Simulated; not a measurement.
# A series on the perovskite structure: RbSbO3, RbSbS3, RbSbSe3, RbSbTe3: table of relaxed lattice constants and trends in Python

A script is to give a table of relaxed lattice constants and trends; the system is a series on the perovskite structure: RbSbO3, RbSbS3, RbSbSe3, RbSbTe3.

Computed with the Python package of the program. Level of theory: DFT r2SCAN, plane waves, PAW.

## 1. Starting point

RbSbO3 Pm-3m: The structure is cubic, space group Pm-3m (No. 221). Conventional cell: a = 4.090 Å, b = 4.090 Å, c = 4.090 Å, α = 90.00°, β = 90.00°, γ = 90.00°. Around Rb (site symmetry m-3m) lie 12 O at 2.89 Å. Around Sb (site symmetry m-3m) lie 6 O at 2.04 Å. Around O (site symmetry 4/mmm) lie 2 Sb at 2.04 Å and 4 Rb at 2.89 Å.

RbSbS3 Pm-3m: The structure is cubic, space group Pm-3m (No. 221). The conventional cell has a = 4.460 Å, b = 4.460 Å, c = 4.460 Å, α = 90.00°, β = 90.00°, γ = 90.00°. Around Rb (site symmetry m-3m) lie 12 S at 3.15 Å. Sb (site symmetry m-3m) has 6 S at 2.23 Å as nearest neighbours. S (site symmetry 4/mmm) has 2 Sb at 2.23 Å and 4 Rb at 3.15 Å as nearest neighbours.

RbSbSe3 Pm-3m: It takes space group Pm-3m (No. 221, cubic). The conventional cell has a = 4.600 Å, b = 4.600 Å, c = 4.600 Å, α = 90.00°, β = 90.00°, γ = 90.00°. Around Rb (site symmetry m-3m) lie 12 Se at 3.25 Å. Around Sb (site symmetry m-3m) lie 6 Se at 2.30 Å. Se (site symmetry 4/mmm) is surrounded by 2 Sb at 2.30 Å and 4 Rb at 3.25 Å.

RbSbTe3 Pm-3m: The structure is cubic, space group Pm-3m (No. 221). Conventional cell: a = 4.750 Å, b = 4.750 Å, c = 4.750 Å, α = 90.00°, β = 90.00°, γ = 90.00°. Rb (site symmetry m-3m) has 12 Te at 3.36 Å as nearest neighbours. Sb (site symmetry m-3m) has 6 Te at 2.37 to 2.38 Å as nearest neighbours. Te (site symmetry 4/mmm) is surrounded by 2 Sb at 2.38 Å and 4 Rb at 3.36 Å and 8 Te at 3.36 Å.

The script holds or builds the structure itself.

## 2. The code

The input, run_series.py:

```python
"""Element substitution on the perovskite prototype."""

import csv
import warnings

import dft as az
import numpy as np


def perovskite(a_site, b_site, x_site, a):
    return (
        az.Lattice.cubic(a)
        .space_group(221)
        .atom(a_site, [0, 0, 0])
        .atom(b_site, [0.5, 0.5, 0.5])
        .atom(x_site, [0.5, 0.5, 0])
    )


def ground_state(name, crystal):
    calc = crystal.calculation()
    calc = calc.basis(530)
    calc = calc.functional("r2SCAN")
    calc = calc.scf(tolerance=1e-08)
    calc = calc.kpoints(spacing=0.36)
    calc = calc.occupations("fermi_dirac", width=0.02)
    calc = calc.stress().band_table()
    calc = calc.relax(force_tolerance=0.02, cell=True)
    return calc.run(threads=1, backend="cpu")


def volume_per_atom(outcome):
    return abs(np.linalg.det(outcome.lattice.cell_ang)) / len(outcome.lattice.sites)


def gap_ev(outcome):
    # nan where the run reports no band edges: a metal, overlapping bands, or a gap that is small against the smearing
    edges = outcome.report.get("band_edges_ev")
    return edges[1] - edges[0] if edges else float("nan")


def main() -> None:
    # rough a for each member; the cell is relaxed
    warnings.simplefilter("ignore", az.DeckWarning)

    phases = {}
    phases["RbSbO3"] = perovskite("Rb", "Sb", "O", 4.09)
    phases["RbSbS3"] = perovskite("Rb", "Sb", "S", 4.46)
    phases["RbSbSe3"] = perovskite("Rb", "Sb", "Se", 4.6)
    phases["RbSbTe3"] = perovskite("Rb", "Sb", "Te", 4.75)

    done = {name: ground_state(name, crystal) for name, crystal in phases.items()}

    rows = [(name, float(np.linalg.norm(o.lattice.cell_ang[0])), volume_per_atom(o), gap_ev(o)) for name, o in done.items()]
    with open("series.csv", "w", newline="") as handle:
        writer = csv.writer(handle)
        writer.writerow(["compound", "a (A)", "V (A^3/atom)", "gap on mesh (eV)"])
        writer.writerows([round(v, 4) if isinstance(v, float) else v for v in row] for row in rows)
    print(open("series.csv").read())


if __name__ == "__main__":
    main()
```

## 3. The input behind the calls

The engine receives this input (first run):

```yaml
crystal:
  lattice:
    bravais: cubic
    a: 4.09
  space_group: 221
  atoms:
    - { symbol: Rb, position: [0.0, 0.0, 0.0] }
    - { symbol: Sb, position: [0.5, 0.5, 0.5] }
    - { symbol: O, position: [0.5, 0.5, 0.0] }
basis:
  ecutwfc: 530.0
kpoints:
  mp_grid:
    kspacing: 0.36
hamiltonian:
  xc: r2scan
scf:
  convergence:
    dr2_threshold: 1.0e-08
  occupations:
    method: fermi_dirac
    width: 0.02
relax:
  f_tol: 0.02
  cell: {}
output:
  stress: true
  eigenvalues: true
```

## 4. Running it

Command:

```bash
$ python run_series.py
```

Log:

```text
compound,a (A),V (A^3/atom),gap on mesh (eV)
RbSbO3,4.0232,13.0236,nan
RbSbS3,5.0898,26.3706,nan
RbSbSe3,5.359,30.7811,nan
RbSbTe3,5.8254,39.5366,nan
```

It took 3 min on 1 thread of Arm Neoverse V2, shared host; peak memory 0.98 GiB.

Lines on the test bed's own set-up are left out of the output.

## 5. The engine's runs

The 4 runs, in the order started:

```tsv
run	system	energy (eV/atom)	final volume (Å³/atom)	pressure (GPa)	SCF cycles in all	CPU time (s)
1	RbSbO3 (5 atoms)	-2296.6006	13.02	-0.02	24	11
2	RbSbS3 (5 atoms)	-2499.2904	26.37	-0.01	46	30
3	RbSbSe3 (5 atoms)	-5242.6638	30.78	0.01	51	58
4	RbSbTe3 (5 atoms)	-6152.4870	39.54	0.01	61	81
```

Energies are free energies F = E - TS of the smeared occupations. Totals carry meaning only in balanced differences at one level of theory.

## 6. Path of the relaxation of run 2

The steps of the relaxation:

| step | E - E(step 1) (eV/cell) | largest force component (eV/Å) | pressure (GPa) | volume (Å³) |
| --- | --- | --- | --- | --- |
| 1 | 0.0000 | 0.0000 | 48.52 | 88.72 |
| 2 | -2.9233 | 0.0000 | 23.46 | 102.33 |
| 3 | -4.3253 | 0.0000 | 8.07 | 117.28 |
| 4 | -4.6204 | 0.0000 | 2.14 | 126.97 |
| 5 | -4.6510 | 0.0000 | -0.02 | 131.85 |
| 6 | -4.6595 | 0.0000 | -0.01 | 131.85 |

Step 1 is the start. Step 6 repeats the geometry before it on a plane-wave basis chosen anew for that cell, so its energy need not be comparable with the rows above.

|  | before | after | change |
| --- | --- | --- | --- |
| a (Å) | 4.460 | 5.090 | +14.1 % |
| b (Å) | 4.460 | 5.090 | +14.1 % |
| c (Å) | 4.460 | 5.090 | +14.1 % |
| volume (Å³/atom) | 17.74 | 26.37 | +48.6 % |
| shortest distance (Å) | 2.230 | 2.545 | +14.1 % |
| space group (0.01 Å) | Pm-3m | Pm-3m | same |

Forces and stress were held to the start's 48 operations: a distortion of lower symmetry was not tested.

## 7. The relaxation of run 3, step by step

The steps of the relaxation:

```csv
step,E - E(step 1) (eV/cell),largest force component (eV/Å),pressure (GPa),volume (Å³)
1,0.0000,0.0000,56.62,97.34
2,-3.8045,0.0000,28.03,112.28
3,-5.7378,0.0000,11.57,128.67
4,-6.3948,0.0000,3.56,143.33
5,-6.5036,0.0000,-0.16,154.50
6,-6.5039,0.0000,0.00,153.91
7,-6.5127,0.0000,0.01,153.91
```

Step 1 is the start. Step 7 repeats the geometry before it on a plane-wave basis chosen anew for that cell, so its energy need not be comparable with the rows above.

|  | before | after | change |
| --- | --- | --- | --- |
| a (Å) | 4.600 | 5.359 | +16.5 % |
| b (Å) | 4.600 | 5.359 | +16.5 % |
| c (Å) | 4.600 | 5.359 | +16.5 % |
| volume (Å³/atom) | 19.47 | 30.78 | +58.1 % |
| shortest distance (Å) | 2.300 | 2.680 | +16.5 % |
| space group (0.01 Å) | Pm-3m | Pm-3m | same |

Forces and stress were held to the start's 48 operations: a distortion of lower symmetry was not tested.

## 8. Outcome

| quantity | value |
| --- | --- |
| runs compared | 4 |
| RbSbO3 (run 1): relaxed volume, space group | 13.02 Å³/atom, Pm-3m |
| RbSbS3 (run 2): relaxed volume, space group | 26.37 Å³/atom, Pm-3m |
| RbSbSe3 (run 3): relaxed volume, space group | 30.78 Å³/atom, Pm-3m |
| RbSbTe3 (run 4): relaxed volume, space group | 39.54 Å³/atom, Pm-3m |

**Reading.** From smallest to largest: RbSbO3 (13.02 Å³), RbSbS3 (26.37 Å³), RbSbSe3 (30.78 Å³) and RbSbTe3 (39.54 Å³). The largest is 204 % above the smallest. In run 2, the volume grew by 48.6 % over 4 moves, and the space group stayed Pm-3m. In run 3, the volume grew by 58.1 % over 5 moves, and the space group stayed Pm-3m. Caveats:
- For the metals among these cells the mesh is coarse, so their volumes and pressures are rough.
- The program warned that this SCF threshold is loose for forces or stresses.
- The cells are built on a prototype by substitution; a member may or may not take this structure in nature. Whether this is the phase that is stable at ambient conditions was not tested.
